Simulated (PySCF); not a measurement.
# C2H4ClGa: NMR shifts at several levels of theory

How much do the NMR shifts of C2H4ClGa (`C=[CH][GaH][Cl]`) depend on the level of theory, and what does each level cost?

Computed with PySCF 2.14.0, with density-fitted response routines of our own, on a single molecule in the gas phase. Atoms count from 0, in the outputs and in this text.

1 further run of the same task is left out (for a known fault of the program).

### Step 1. The molecule as given

8 atoms, charge 0, multiplicity 1; geometry from: GFN2-xTB. The atoms were then displaced at random by about 0.01 Å, so the start is not that level's minimum.

Bonds of the start (Å): C0–C1 1.30, C1–Ga2 2.00, Ga2–Cl3 2.12, C0–H4 1.10, C0–H5 1.10, C1–H6 1.08, Ga2–H7 1.60.

### Step 2. Geometry optimisation at PBE0-D3(BJ)/def2-SVP

The job: settings as JSON, then the geometry in Å.

```
{"job": {"xc": "PBE0", "basis": "def2-SVP", "d3": "d3bj", "grid": 1, "shake": 0.01, "kind": "geom"}, "charge": 0, "multiplicity": 1}
C     -1.387660     0.207570     0.300660
C     -0.483160    -0.479340    -0.333130
Ga     1.430640     0.055700    -0.091080
Cl     3.123180    -0.884130    -0.957210
H     -2.469170     0.014090     0.211610
H     -1.138370     1.078820     0.921960
H     -0.748280    -1.320830    -0.960520
H      1.727950     1.308980     0.855240
```

The run is started by

```console
$ OMP_NUM_THREADS=1 python probes_run.py task.json out
```

The driver reads the jobs from task.json and runs them one after another.

Log:

```text
step   0  E = -2462.74523978  max force = 0.055058
step   1  E = -2462.74993783  max force = 0.007056
step   2  E = -2462.75000260  max force = 0.004474
step   3  E = -2462.75028024  max force = 0.000918
step   4  E = -2462.75029196  max force = 0.000557
step   5  E = -2462.75030157  max force = 0.000962
step   6  E = -2462.75031877  max force = 0.000585
step   7  E = -2462.75032679  max force = 0.000439
optimisation converged
```

Wall time 25 s (1 thread of Arm Neoverse V2, shared host); peak memory 0.41 GiB.

Along the way:

| step | energy from step 0 (eV) | largest force component (eV/Å) |
| --- | --- | --- |
| 0 | 0.0000 | 2.8312 |
| 1 | -0.1278 | 0.3628 |
| 2 | -0.1296 | 0.2301 |
| 3 | -0.1372 | 0.0472 |
| 4 | -0.1375 | 0.0286 |
| 5 | -0.1377 | 0.0495 |
| 6 | -0.1382 | 0.0301 |
| 7 | -0.1384 | 0.0226 |

Close pairs (by a distance rule), those that changed most:

| bond | before (Å) | after (Å) | change (Å) |
| --- | --- | --- | --- |
| C1–Ga2 | 2.002 | 1.938 | -0.064 |
| C0–C1 | 1.301 | 1.340 | +0.040 |
| Ga2–H7 | 1.598 | 1.560 | -0.039 |
| Ga2–Cl3 | 2.121 | 2.158 | +0.037 |
| C1–H6 | 1.083 | 1.097 | +0.014 |
| C0–H4 | 1.102 | 1.097 | -0.005 |
| C0–H5 | 1.099 | 1.097 | -0.002 |

The next job starts from the end point, and lists it.

| at the end point | value |
| --- | --- |
| point group (found at 0.08 Å tolerance) | Cs |
| rotational constants (GHz, main isotopes) | 13.696, 1.812, 1.600 |
| dipole moment (D) | 2.65 |

### Step 3. Shielding tensors: PBE0/pcSseg-2

The job: settings as JSON, then the geometry in Å.

```
{"job": {"kind": "nmr", "xc": "PBE0", "basis": "pcSseg-2", "pop": false}, "charge": 0, "multiplicity": 1}
C     -1.440394     0.139827     0.266452
C     -0.389233    -0.456699    -0.312784
Ga     1.403652     0.207119     0.003814
Cl     3.031132    -0.801016    -0.992976
H     -2.470903    -0.202677     0.109825
H     -1.326324     1.006253     0.929649
H     -0.561133    -1.319332    -0.967693
H      1.808731     1.408489     0.912238
```

With the program's defaults for keys left out, this is: GIAO PBE0/pcSseg-2 NMR shielding, non-relativistic, gas phase.

Log:

```text
coarse grid: 33984 points
cycle   1  E = -2463.1782742292  dE = -3.598e-01  |g| = 1.168e+00  |ddm| = 2.038e+00
cycle   2  E = -2463.0628610235  dE =  1.154e-01  |g| = 1.621e+00  |ddm| = 9.867e-01
cycle   3  E = -2463.2833812815  dE = -2.205e-01  |g| = 9.125e-02  |ddm| = 6.060e-01
cycle   4  E = -2463.2838470221  dE = -4.657e-04  |g| = 3.453e-02  |ddm| = 6.042e-02
cycle   5  E = -2463.2841178426  dE = -2.708e-04  |g| = 8.887e-03  |ddm| = 2.807e-02
cycle   6  E = -2463.2841345928  dE = -1.675e-05  |g| = 4.108e-03  |ddm| = 7.897e-03
cycle   7  E = -2463.2841386312  dE = -4.038e-06  |g| = 7.123e-04  |ddm| = 2.630e-03
final grid: 68944 points
cycle   8  E = -2463.2841336460  dE =  3.645e-08  |g| = 8.927e-04  |ddm| = 1.864e-03
cycle   9  E = -2463.2841334134  dE =  2.325e-07  |g| = 1.288e-03  |ddm| = 1.514e-03
cycle  10  E = -2463.2841338537  dE = -4.403e-07  |g| = 1.936e-04  |ddm| = 8.600e-04
cycle  11  E = -2463.2841338621  dE = -8.354e-09  |g| = 1.699e-05  |ddm| = 1.253e-04
cycle  12  E = -2463.2841338622  dE = -6.821e-11  |g| = 2.867e-06  |ddm| = 1.525e-05
converged SCF energy = -2463.2841338622

GIAO shielding tensors (ppm)
atom      isotropic    diamagn.    paramagn.     s11        s22        s33       span
  0 C       28.448     251.771    -223.323   -103.771     29.477    159.637    263.408
  1 C       27.571     249.516    -221.945    -90.836      8.771    164.779    255.614
  2 Ga    1281.238    2639.763   -1358.525   1195.232   1247.417   1401.065    205.833
  3 Cl     855.508    1148.338    -292.830    600.837    935.657   1030.031    429.195
  4 H       24.261      28.943      -4.682     21.318     23.715     27.751      6.434
  5 H       24.715      30.927      -6.212     20.546     23.811     29.788      9.242
  6 H       24.282      29.796      -5.514     20.926     23.602     28.318      7.392
  7 H       25.305      27.836      -2.531     19.534     20.214     36.166     16.632
```

Wall time 20 s (1 thread of Arm Neoverse V2, shared host); peak memory 1 GiB.

The references, computed at this level on geometries of the same kind, shield at (ppm): 1H TMS 31.25, 13C TMS 184.1, 71Ga GaH4- 1718, 35Cl HCl 941. Their shielding less the atom's gives the shift. The references are single molecules in the gas phase. Shifts against hydride references such as AlH4− lie on their own scale.

| atoms | environment | σ (ppm) | δ (ppm) |
| --- | --- | --- | --- |
| C1 | alkene CH | 27.6 | 156.6 |
| C0 | terminal =CH2 carbon | 28.4 | 155.7 |
| H4 | hydrogen on a terminal =CH2 carbon | 24.26 | 6.98 |
| H6 | hydrogen on an alkene CH | 24.28 | 6.96 |
| H5 | hydrogen on a terminal =CH2 carbon | 24.71 | 6.53 |
| H7 | hydrogen on a Ga bonded to C, Cl | 25.30 | 5.94 |
| Ga2 | Ga bonded to C, Cl, H | 1281 | 436 |
| Cl3 | chlorine bonded to Ga | 856 | 85 |

### Step 4. Shielding tensors: mPW1PW91/pcSseg-2

Settings changed since step 3:

```diff
@@ -1,2 +1,2 @@
-{"job": {"kind": "nmr", "xc": "PBE0", "basis": "pcSseg-2", "pop": false}, "charge": 0, "multiplicity": 1}
+{"job": {"kind": "nmr", "xc": "mPW1PW91", "basis": "pcSseg-2", "pop": false}, "charge": 0, "multiplicity": 1}
 C     -1.440394     0.139827     0.266452
```

Level: GIAO mPW1PW91/pcSseg-2 NMR shielding, non-relativistic, gas phase.

Log:

```text
coarse grid: 33984 points
cycle   1  E = -2463.8442843996  dE = -3.579e-01  |g| = 1.153e+00  |ddm| = 2.031e+00
cycle   2  E = -2463.7301688558  dE =  1.141e-01  |g| = 1.605e+00  |ddm| = 9.920e-01
cycle   3  E = -2463.9487149696  dE = -2.185e-01  |g| = 9.154e-02  |ddm| = 6.066e-01
cycle   4  E = -2463.9491717100  dE = -4.567e-04  |g| = 3.571e-02  |ddm| = 6.164e-02
cycle   5  E = -2463.9494601817  dE = -2.885e-04  |g| = 8.773e-03  |ddm| = 2.887e-02
cycle   6  E = -2463.9494762700  dE = -1.609e-05  |g| = 4.172e-03  |ddm| = 7.883e-03
cycle   7  E = -2463.9494804491  dE = -4.179e-06  |g| = 7.416e-04  |ddm| = 2.710e-03
final grid: 68944 points
cycle   8  E = -2463.9494589863  dE =  4.117e-08  |g| = 9.293e-04  |ddm| = 2.005e-03
cycle   9  E = -2463.9494587260  dE =  2.603e-07  |g| = 1.354e-03  |ddm| = 1.574e-03
cycle  10  E = -2463.9494592118  dE = -4.858e-07  |g| = 2.034e-04  |ddm| = 8.964e-04
cycle  11  E = -2463.9494592210  dE = -9.129e-09  |g| = 1.757e-05  |ddm| = 1.328e-04
cycle  12  E = -2463.9494592210  dE = -7.003e-11  |g| = 3.231e-06  |ddm| = 1.585e-05
converged SCF energy = -2463.9494592210

GIAO shielding tensors (ppm)
atom      isotropic    diamagn.    paramagn.     s11        s22        s33       span
  0 C       27.967     252.038    -224.071   -104.658     29.573    158.985    263.643
  1 C       27.053     249.265    -222.212    -91.630      8.681    164.107    255.737
  2 Ga    1276.882    2640.142   -1363.260   1190.386   1244.012   1396.248    205.862
  3 Cl     854.912    1148.579    -293.667    599.488    936.951   1028.296    428.809
  4 H       24.340      28.937      -4.597     21.396     23.795     27.829      6.432
  5 H       24.786      30.944      -6.158     20.626     23.871     29.862      9.236
  6 H       24.352      29.761      -5.409     21.008     23.660     28.389      7.381
  7 H       25.360      27.886      -2.527     19.591     20.273     36.214     16.623
```

Run time: 20 s. Hardware: 1 thread of Arm Neoverse V2, shared host; peak memory 1 GiB.

In short: δ C1 156.5, C0 155.6, Ga2 434, Cl3 83, H4 6.95, H6 6.94 ppm.

### Step 5. Nuclear shieldings: WP04/pcSseg-2

Settings changed since step 4:

```diff
@@ -1,2 +1,2 @@
-{"job": {"kind": "nmr", "xc": "mPW1PW91", "basis": "pcSseg-2", "pop": false}, "charge": 0, "multiplicity": 1}
+{"job": {"kind": "nmr", "xc": "WP04", "basis": "pcSseg-2", "pop": false}, "charge": 0, "multiplicity": 1}
 C     -1.440394     0.139827     0.266452
```

With the program's defaults for keys left out, this is: GIAO WP04/pcSseg-2 NMR shielding, non-relativistic, gas phase.

Log:

```text
coarse grid: 33984 points
cycle   1  E = -2480.5503247216  dE = -3.676e-01  |g| = 7.554e-01  |ddm| = 2.035e+00
cycle   2  E = -2480.4208542651  dE =  1.295e-01  |g| = 1.047e+00  |ddm| = 1.282e+00
cycle   3  E = -2480.6622645435  dE = -2.414e-01  |g| = 1.683e-01  |ddm| = 8.105e-01
cycle   4  E = -2480.6646830084  dE = -2.418e-03  |g| = 7.084e-02  |ddm| = 9.478e-02
cycle   5  E = -2480.6652624361  dE = -5.794e-04  |g| = 1.148e-02  |ddm| = 4.199e-02
cycle   6  E = -2480.6652922901  dE = -2.985e-05  |g| = 5.913e-03  |ddm| = 1.296e-02
cycle   7  E = -2480.6652996908  dE = -7.401e-06  |g| = 2.387e-03  |ddm| = 4.615e-03
final grid: 68944 points
cycle   8  E = -2480.6652763394  dE =  4.859e-06  |g| = 4.911e-03  |ddm| = 4.770e-03
cycle   9  E = -2480.6652510455  dE =  2.529e-05  |g| = 1.088e-02  |ddm| = 9.104e-03
cycle  10  E = -2480.6652826913  dE = -3.165e-05  |g| = 5.405e-04  |ddm| = 6.305e-03
cycle  11  E = -2480.6652827398  dE = -4.849e-08  |g| = 4.640e-05  |ddm| = 3.544e-04
cycle  12  E = -2480.6652827402  dE = -4.311e-10  |g| = 6.496e-06  |ddm| = 3.723e-05
converged SCF energy = -2480.6652827402

GIAO shielding tensors (ppm)
atom      isotropic    diamagn.    paramagn.     s11        s22        s33       span
  0 C       20.459     252.811    -232.352   -112.503     26.616    147.264    259.768
  1 C       17.249     250.766    -233.516   -101.987      2.096    151.639    253.626
  2 Ga    1309.730    2645.477   -1335.746   1234.877   1264.231   1430.084    195.207
  3 Cl     856.075    1152.716    -296.641    613.299    966.635    988.292    374.993
  4 H       25.079      29.433      -4.354     22.230     24.475     28.532      6.302
  5 H       25.492      31.541      -6.049     21.521     24.551     30.404      8.883
  6 H       25.068      30.361      -5.293     21.719     24.399     29.086      7.367
  7 H       26.328      28.630      -2.302     20.531     21.375     37.080     16.549
```

Wall time 20 s (1 thread of Arm Neoverse V2, shared host); peak memory 1 GiB.

Key values: δ C1 154.9, C0 151.6, Ga2 357, Cl3 44, H6 6.54, H4 6.53 ppm.

### Step 6. Shielding tensors: B97-2/pcSseg-2

Settings changed since step 5:

```diff
@@ -1,2 +1,2 @@
-{"job": {"kind": "nmr", "xc": "WP04", "basis": "pcSseg-2", "pop": false}, "charge": 0, "multiplicity": 1}
+{"job": {"kind": "nmr", "xc": "B97-2", "basis": "pcSseg-2", "pop": false}, "charge": 0, "multiplicity": 1}
 C     -1.440394     0.139827     0.266452
```

With the program's defaults for keys left out, this is: GIAO B97-2/pcSseg-2 NMR shielding, non-relativistic, gas phase.

Log:

```text
coarse grid: 33984 points
cycle   1  E = -2464.1992223646  dE = -3.733e-01  |g| = 1.018e+00  |ddm| = 2.033e+00
cycle   2  E = -2464.0950270630  dE =  1.042e-01  |g| = 1.429e+00  |ddm| = 9.789e-01
cycle   3  E = -2464.2904336398  dE = -1.954e-01  |g| = 1.021e-01  |ddm| = 6.043e-01
cycle   4  E = -2464.2909877071  dE = -5.541e-04  |g| = 4.092e-02  |ddm| = 6.697e-02
cycle   5  E = -2464.2913583213  dE = -3.706e-04  |g| = 9.198e-03  |ddm| = 3.226e-02
cycle   6  E = -2464.2913761966  dE = -1.788e-05  |g| = 4.449e-03  |ddm| = 8.490e-03
cycle   7  E = -2464.2913810395  dE = -4.843e-06  |g| = 9.092e-04  |ddm| = 2.996e-03
final grid: 68944 points
cycle   8  E = -2464.2913570224  dE =  1.235e-07  |g| = 1.226e-03  |ddm| = 2.321e-03
cycle   9  E = -2464.2913564736  dE =  5.488e-07  |g| = 1.869e-03  |ddm| = 2.120e-03
cycle  10  E = -2464.2913574143  dE = -9.407e-07  |g| = 2.875e-04  |ddm| = 1.247e-03
cycle  11  E = -2464.2913574330  dE = -1.874e-08  |g| = 2.300e-05  |ddm| = 1.885e-04
cycle  12  E = -2464.2913574331  dE = -1.246e-10  |g| = 4.326e-06  |ddm| = 2.060e-05
converged SCF energy = -2464.2913574331

GIAO shielding tensors (ppm)
atom      isotropic    diamagn.    paramagn.     s11        s22        s33       span
  0 C       31.729     252.170    -220.441    -97.296     33.980    158.505    255.801
  1 C       30.758     249.839    -219.081    -84.637     13.360    163.552    248.189
  2 Ga    1291.338    2640.888   -1349.551   1207.667   1253.754   1412.592    204.925
  3 Cl     858.825    1148.957    -290.131    609.963    942.093   1024.421    414.458
  4 H       24.451      28.965      -4.514     21.542     23.889     27.922      6.380
  5 H       24.907      31.036      -6.129     20.834     23.987     29.901      9.067
  6 H       24.486      29.924      -5.438     21.234     23.805     28.418      7.184
  7 H       25.492      28.016      -2.525     19.731     20.424     36.320     16.589
```

It took 20 s on 1 thread of Arm Neoverse V2, shared host; peak memory 1 GiB.

In short: δ C1 152.7, C0 151.7, Ga2 422, Cl3 78, H4 6.91, H6 6.87 ppm.

### Step 7. NMR shieldings: BHandHLYP/pcSseg-2

Settings changed since step 6:

```diff
@@ -1,2 +1,2 @@
-{"job": {"kind": "nmr", "xc": "B97-2", "basis": "pcSseg-2", "pop": false}, "charge": 0, "multiplicity": 1}
+{"job": {"kind": "nmr", "xc": "BHandHLYP", "basis": "pcSseg-2", "pop": false}, "charge": 0, "multiplicity": 1}
 C     -1.440394     0.139827     0.266452
```

Level: GIAO BHandHLYP/pcSseg-2 NMR shielding, non-relativistic, gas phase.

Log:

```text
coarse grid: 33984 points
cycle   1  E = -2463.6322226632  dE = -3.518e-01  |g| = 9.350e-01  |ddm| = 1.978e+00
cycle   2  E = -2463.6183489870  dE =  1.387e-02  |g| = 1.080e+00  |ddm| = 7.555e-01
cycle   3  E = -2463.7070336920  dE = -8.868e-02  |g| = 6.947e-02  |ddm| = 3.638e-01
cycle   4  E = -2463.7073410020  dE = -3.073e-04  |g| = 2.722e-02  |ddm| = 4.885e-02
cycle   5  E = -2463.7075083765  dE = -1.674e-04  |g| = 3.421e-03  |ddm| = 2.302e-02
cycle   6  E = -2463.7075108946  dE = -2.518e-06  |g| = 2.630e-03  |ddm| = 5.543e-03
final grid: 68944 points
cycle   7  E = -2463.7075048175  dE =  8.930e-07  |g| = 3.314e-03  |ddm| = 3.790e-03
cycle   8  E = -2463.7075030756  dE =  1.742e-06  |g| = 4.286e-03  |ddm| = 4.596e-03
cycle   9  E = -2463.7075075000  dE = -4.424e-06  |g| = 1.549e-04  |ddm| = 2.546e-03
cycle  10  E = -2463.7075075032  dE = -3.142e-09  |g| = 2.141e-05  |ddm| = 9.080e-05
cycle  11  E = -2463.7075075033  dE = -1.282e-10  |g| = 1.461e-05  |ddm| = 2.692e-05
converged SCF energy = -2463.7075075033

GIAO shielding tensors (ppm)
atom      isotropic    diamagn.    paramagn.     s11        s22        s33       span
  0 C       28.174     250.303    -222.129   -111.703     35.876    160.349    272.053
  1 C       27.868     249.122    -221.254    -96.825     12.551    167.876    264.701
  2 Ga    1339.913    2639.260   -1299.347   1244.021   1298.287   1477.430    233.409
  3 Cl     888.454    1148.779    -260.325    651.800    962.712   1050.850    399.050
  4 H       24.573      29.225      -4.652     21.505     23.819     28.393      6.888
  5 H       25.014      31.085      -6.071     20.802     23.936     30.302      9.500
  6 H       24.639      30.165      -5.525     21.467     23.784     28.667      7.200
  7 H       25.807      27.965      -2.157     19.877     20.839     36.707     16.830
```

Wall time 20 s (1 thread of Arm Neoverse V2, shared host); peak memory 1 GiB.

Key values: δ C1 156.4, C0 156.1, Ga2 406, Cl3 47, H4 6.88, H6 6.81 ppm.

### Step 8. Nuclear shieldings: CAM-B3LYP/pcSseg-2

Settings changed since step 7:

```diff
@@ -1,2 +1,2 @@
-{"job": {"kind": "nmr", "xc": "BHandHLYP", "basis": "pcSseg-2", "pop": false}, "charge": 0, "multiplicity": 1}
+{"job": {"kind": "nmr", "xc": "CAM-B3LYP", "basis": "pcSseg-2", "pop": false}, "charge": 0, "multiplicity": 1}
 C     -1.440394     0.139827     0.266452
```

Level: GIAO CAM-B3LYP/pcSseg-2 NMR shielding, non-relativistic, gas phase.

Log:

```text
coarse grid: 33984 points
cycle   1  E = -2463.7830273708  dE = -3.464e-01  |g| = 1.157e+00  |ddm| = 1.979e+00
cycle   2  E = -2463.7276966950  dE =  5.533e-02  |g| = 1.487e+00  |ddm| = 8.694e-01
cycle   3  E = -2463.8829691113  dE = -1.553e-01  |g| = 8.554e-02  |ddm| = 4.527e-01
cycle   4  E = -2463.8833948273  dE = -4.257e-04  |g| = 3.454e-02  |ddm| = 6.051e-02
cycle   5  E = -2463.8836581992  dE = -2.634e-04  |g| = 3.807e-03  |ddm| = 2.725e-02
cycle   6  E = -2463.8836611505  dE = -2.951e-06  |g| = 3.376e-03  |ddm| = 7.020e-03
cycle   7  E = -2463.8836639502  dE = -2.800e-06  |g| = 4.975e-04  |ddm| = 2.359e-03
final grid: 68944 points
cycle   8  E = -2463.8836512031  dE = -4.381e-08  |g| = 6.024e-04  |ddm| = 1.013e-03
cycle   9  E = -2463.8836511516  dE =  5.145e-08  |g| = 8.168e-04  |ddm| = 7.188e-04
cycle  10  E = -2463.8836512769  dE = -1.253e-07  |g| = 3.052e-05  |ddm| = 4.013e-04
cycle  11  E = -2463.8836512771  dE = -2.310e-10  |g| = 1.410e-05  |ddm| = 3.414e-05
converged SCF energy = -2463.8836512771

GIAO shielding tensors (ppm)
atom      isotropic    diamagn.    paramagn.     s11        s22        s33       span
  0 C       24.978     250.144    -225.166   -112.303     28.312    158.924    271.227
  1 C       22.945     248.730    -225.785    -99.784      4.803    163.818    263.602
  2 Ga    1246.127    2639.434   -1393.307   1136.735   1231.997   1369.648    232.913
  3 Cl     852.252    1148.692    -296.440    589.309    935.421   1032.027    442.717
  4 H       24.415      29.360      -4.945     21.454     23.831     27.960      6.506
  5 H       24.853      31.029      -6.175     20.670     23.939     29.951      9.280
  6 H       24.451      30.083      -5.632     21.146     23.721     28.486      7.340
  7 H       25.413      27.669      -2.255     19.621     20.384     36.234     16.613
```

Run time: 28 s. Hardware: 1 thread of Arm Neoverse V2, shared host; peak memory 1.1 GiB.

In short: δ C1 159.6, C0 157.6, Ga2 460, Cl3 82, H4 6.92, H6 6.89 ppm.

### Step 9. NMR shieldings: wB97X-D/pcSseg-2

Settings changed since step 8:

```diff
@@ -1,2 +1,2 @@
-{"job": {"kind": "nmr", "xc": "CAM-B3LYP", "basis": "pcSseg-2", "pop": false}, "charge": 0, "multiplicity": 1}
+{"job": {"kind": "nmr", "xc": "wB97X-D", "basis": "pcSseg-2", "pop": false}, "charge": 0, "multiplicity": 1}
 C     -1.440394     0.139827     0.266452
```

With the program's defaults for keys left out, this is: GIAO wB97X-D/pcSseg-2 NMR shielding, non-relativistic, gas phase.

Log:

```text
coarse grid: 33984 points
cycle   1  E = -2463.7333226021  dE = -3.586e-01  |g| = 1.091e+00  |ddm| = 1.969e+00
cycle   2  E = -2463.7056002443  dE =  2.772e-02  |g| = 1.333e+00  |ddm| = 8.173e-01
cycle   3  E = -2463.8260798952  dE = -1.205e-01  |g| = 9.125e-02  |ddm| = 3.917e-01
cycle   4  E = -2463.8267508970  dE = -6.710e-04  |g| = 3.281e-02  |ddm| = 6.951e-02
cycle   5  E = -2463.8269797577  dE = -2.289e-04  |g| = 4.082e-03  |ddm| = 2.822e-02
cycle   6  E = -2463.8269883141  dE = -8.556e-06  |g| = 2.749e-03  |ddm| = 1.087e-02
final grid: 68944 points
cycle   7  E = -2463.8268182846  dE = -2.141e-06  |g| = 3.106e-03  |ddm| = 4.715e-03
cycle   8  E = -2463.8268174333  dE =  8.514e-07  |g| = 3.704e-03  |ddm| = 3.911e-03
cycle   9  E = -2463.8268206406  dE = -3.207e-06  |g| = 1.705e-04  |ddm| = 2.082e-03
cycle  10  E = -2463.8268206456  dE = -4.961e-09  |g| = 1.048e-04  |ddm| = 1.571e-04
cycle  11  E = -2463.8268206475  dE = -1.971e-09  |g| = 2.671e-05  |ddm| = 1.079e-04
cycle  12  E = -2463.8268206478  dE = -2.719e-10  |g| = 9.233e-06  |ddm| = 4.353e-05
converged SCF energy = -2463.8268206478

GIAO shielding tensors (ppm)
atom      isotropic    diamagn.    paramagn.     s11        s22        s33       span
  0 C       27.342     252.104    -224.761   -108.389     30.177    160.240    268.629
  1 C       27.821     249.882    -222.061    -92.593      9.369    166.687    259.280
  2 Ga    1260.645    2639.979   -1379.334   1153.540   1245.759   1382.636    229.096
  3 Cl     860.282    1148.595    -288.312    604.258    941.759   1034.830    430.572
  4 H       24.401      29.074      -4.673     21.382     23.892     27.930      6.548
  5 H       24.815      30.985      -6.170     20.571     23.941     29.934      9.363
  6 H       24.453      29.976      -5.523     21.202     23.711     28.446      7.243
  7 H       25.449      27.820      -2.371     19.655     20.410     36.281     16.627
```

Run time: 28 s. Hardware: 1 thread of Arm Neoverse V2, shared host; peak memory 1 GiB.

This run: δ C0 157.1, C1 156.6, Ga2 451, Cl3 76, H4 6.95, H6 6.90 ppm.

[end of part 1 of 2]
